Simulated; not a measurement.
## CH5O2Si, SMILES C[SiH]([O])O: a single point in a Gaussian basis, step by step

Computed with the program's Python interface.

`ch5o2si.xyz`
```text
9

C     0.25580    1.07470   -0.12540
Si   -0.29130   -0.59140    0.43060
O     0.09690   -0.78170    2.07040
O     0.60770   -1.75660   -0.51130
H    -0.32040    1.87280    0.45490
H    -0.06510    1.26260   -1.20640
H     1.32960    1.24860   -0.01320
H    -1.70130   -0.73840    0.26410
H     0.17670   -1.63690   -1.38070
```

Run as a notebook:

**Cell 1**
```python
from dataclasses import dataclass

import dft as az
```

**Cell 2**
```python
@dataclass(frozen=True)
class Settings:
    basis_set: str = "def2-TZVPP"
    xc: str = "pbe"
    vdw: str = "d3bj"


settings = Settings()

mol = az.Crystal.molecule_from_extxyz("ch5o2si.xyz")
```

**Cell 3**
```python
job = (
    mol.calculation()
    .basis(gaussian=settings.basis_set)
    .functional(settings.xc, dispersion=settings.vdw)
    .spin("collinear", total=1)
)
print(job.to_yaml())
res = job.run()
rep = res.report
```
Output:
```text
crystal:
  periodic: [false, false, false]
  atoms:
    - { symbol: C, position_ang: [0.2558, 1.0747, -0.1254] }
    - { symbol: Si, position_ang: [-0.2913, -0.5914, 0.4306] }
    - { symbol: O, position_ang: [0.0969, -0.7817, 2.0704] }
    - { symbol: O, position_ang: [0.6077, -1.7566, -0.5113] }
    - { symbol: H, position_ang: [-0.3204, 1.8728, 0.4549] }
    - { symbol: H, position_ang: [-0.0651, 1.2626, -1.2064] }
    - { symbol: H, position_ang: [1.3296, 1.2486, -0.0132] }
    - { symbol: H, position_ang: [-1.7013, -0.7384, 0.2641] }
    - { symbol: H, position_ang: [0.1767, -1.6369, -1.3807] }
basis:
  gaussian:
    orbitals: def2-TZVPP
hamiltonian:
  xc: pbe
  dispersion: d3bj
magnetization:
  spin_polarized: true
  initial_magnetization: 1.0
```

**Cell 4**
```python
rep["mean_field"]["state"]["spin_squared"]
```
Output:
```text
0.7530599021080207
```

**Cell 5**
```python
for key in ("converged", "free_energy_ev", "reference_energy_ev", "n_frozen", "n_occupied", "n_virtual"):
    print(f"{key:22s} {rep[key]}")
```
Output:
```text
converged              True
free_energy_ev         -13083.086528803933
reference_energy_ev    -13082.92947955627
n_frozen               0
n_occupied             [21, 20]
n_virtual              [184, 185]
```

**Cell 6**
```python
field = rep["mean_field"]
print("<S^2> =", round(abs(field["state"]["spin_squared"]), 4), " all-electron relativity setting:", field["relativity"])
print("passes:", field["passes"])
if "symmetry" in field:
    print("occupied orbitals by irrep:", field["symmetry"]["occupied"])
```
Output:
```text
<S^2> = 0.7531  all-electron relativity setting: none
passes: {'evaluations': 43, 'products': 77}
occupied orbitals by irrep: [{'A': 21}, {'A': 20}]
```

Reading the output:
- Total energies depend on the basis set; only differences at equal settings carry meaning.
- The geometry is a force-field or estimated start, not a minimum of this method, and the basis set is short of its limit.
- The species is open-shell (spin multiplicity 2).
- Total less reference energy is the dispersion correction.
- It ran for 19 s on 1 thread of Intel(R) Xeon(R) Platinum 8375C CPU @ 2.90GHz (Ice Lake), on a shared host, peak memory 0.53 GiB.

(Lines on the test bed's own set-up are left out of the output.)
